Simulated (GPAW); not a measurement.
Runs of GPAW 26.7.0 on DyAgB4F16. The typed cell holds 22 atoms: a = 5.407 Å, b = 6.876 Å, c = 9.519 Å, α = 80.98°, β = 87.30°, γ = 90.07°. The cell was built by a generator and needn't be a form met in nature.

| level | potentials or basis | U | ranks | band points | gap on the mesh (eV) | pressure (GPa) | moment (μB) | largest force (eV/Å) |
| --- | --- | --- | --- | --- | --- | --- | --- | --- |
| PBE+U | GPAW PAW data sets (gpaw-data 1.2.1), pw | Dy f U = 4 eV | 4 | 100 | 1.61 | -0.6 | 5.00 | 0.30 |
| PBE | GPAW PAW data sets (gpaw-data 1.2.1), pw | - | 4 | 100 | 0.09 | -0.6 | 4.98 | (a) |
| LDA | the program's PAW data sets (release 1.2.1) made for this functional, pw | - | 8 | 80 | 0.22 | -5.9 | 4.98 | 0.71 |
| LDA | the program's PAW data sets (release 1.2.1) made for this functional, pw | - | 4 | 80 | 0.22 | -5.9 | 4.98 | 0.71 |
| PBE+U | GPAW PAW data sets (gpaw-data 1.2.1), pw | Dy f U = 4 eV | 8 | 100 | 1.61 | -0.6 | 5.00 | 0.30 |

Alike in all rows: task band structure; spin collinear, ferromagnetic start; cell as given; k mesh 4 × 3 × 2; cutoff (eV) 800; smearing fermi-dirac 0.05 eV.

Task: Fill in the values left out.

Result: (a) 0.34.

Caveats: one-centre terms of the f shell are cut off; the magnetic or orbital state may not be the lowest; spin-orbit coupling is left out, which moves the levels of the heavy elements; without U or exact exchange the f levels are misplaced, which can close gaps and shift moments and volumes (some runs).

A k mesh can miss the band edges, and the runs leave out spin-orbit coupling on Ag, Dy.

Not every run made on this cell is shown here.

Wall times with 22 atoms in the input: LDA band structure (2 runs), 17 to 57 min each on 4 to 8 MPI ranks; PBE band structure, 40 min on 4 MPI ranks; PBE+U band structure (2 runs), 34 to 69 min each on 4 to 8 MPI ranks. They ran on various Intel Xeon processors. The times give a sense of scale, and aren't a controlled comparison. The hosts were shared with other jobs.
